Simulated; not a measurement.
**HgGeSe3: a trial structure relaxed**

Aim: relax HgGeSe3 from this start, tetragonal perovskite type (P4mm, No. 99), and see where it ends.

Computed with an electronic-structure code (DFT PBE, scalar-relativistic, plane waves, PAW, unless a step's input says otherwise).

## 1. Starting point

It takes space group P4mm (No. 99, tetragonal). The conventional cell has a = 4.686 Å, b = 4.686 Å, c = 4.744 Å, α = 90.00°, β = 90.00°, γ = 90.00°. Around Ge (site symmetry 4mm) lie 12 Se at 3.28 to 3.39 Å. Around Hg (site symmetry 4mm) lie 6 Se at 2.18 to 2.56 Å. Around Se (site symmetry 4mm) lie 2 Hg at 2.18 to 2.56 Å. Se (site symmetry 2mm) is surrounded by 2 Hg at 2.35 Å and 4 Ge at 3.28 to 3.39 Å.

Structure file:

```
CELL_PARAMETERS angstrom
4.68563 0.00000 0.00000
0.00000 4.68563 0.00000
0.00000 0.00000 4.74435
ATOMIC_POSITIONS crystal
Ge 0.00000 0.00000 0.00000
Hg 0.50000 0.50000 0.51500
Se 0.50000 0.50000 0.97500
Se 0.00000 0.50000 0.48500
Se 0.50000 0.00000 0.48500
```

(A quick probe on a coarse mesh, which set the mesh and smearing, is not shown.)

## 3. Coarse relaxation

input.yaml

```yaml
crystal:
  lattice:
    - [4.6856294868, 0.0, 0.0]
    - [0.0, 4.6856294868, 0.0]
    - [0.0, 0.0, 4.7443466483]
  atoms:
    - { symbol: Ge, position: [0.0, 0.0, 0.0] }
    - { symbol: Hg, position: [0.5, 0.5, 0.515] }
    - { symbol: Se, position: [0.5, 0.5, 0.975] }
    - { symbol: Se, position: [0.0, 0.5, 0.485] }
    - { symbol: Se, position: [0.5, 0.0, 0.485] }
basis:
  ecutwfc: 420
kpoints:
  mp_grid: { grid: [4, 4, 4] }
hamiltonian:
  xc: pbe
scf:
  occupations: { method: gaussian, width: 0.1 }
  lower_state_search: "off"
output:
  forces: true
  stress: true
  eigenvalues: true
relax:
  adjacent_minimum: "off"
  f_tol: 0.04
  max_steps: 70
  cell: { stress_tol: 0.4 }
```

On the command line:

```bash
> dft run input.yaml --threads 1 --pin off --max-ram 2560MiB --backend cpu --events-out ev --progress --plain --runs-dir out
```

The session goes on with these runs: the relaxation.

Q: Predict the outcome of this session.

The runs gave:

Formation energies count from the elements, computed with the same settings in runs not shown here.

```
                          quantity                                                                      value
                              cell  a = 4.825 Å, b = 4.825 Å, c = 6.097 Å, α = 90.00°, β = 90.00°, γ = 90.00°
                       space group                                                              P4mm (No. 99)
                            volume                                                              28.39 Å³/atom
                   gap on the mesh                                                               none (metal)
formation energy from the elements                                                             +0.190 eV/atom
```

In words: The space group stayed P4mm, and from the first guess the volume went from 20.83 to 28.39 Å³/atom. The formation energy of +0.19 eV/atom is positive, so the elements lie lower than this structure; another structure of the compound can lie lower. The runs treat Hg without spin-orbit coupling.

Wall times with 5 atoms in the input: PBE single point, 4.5 s; PBE cell relaxation (2 runs), 1.8 to 3.4 min each. They ran on one thread of Intel Xeon Platinum 8488C (Sapphire Rapids). The times give a sense of scale, and aren't a controlled comparison. The hosts were shared with other jobs. The program was a development build.
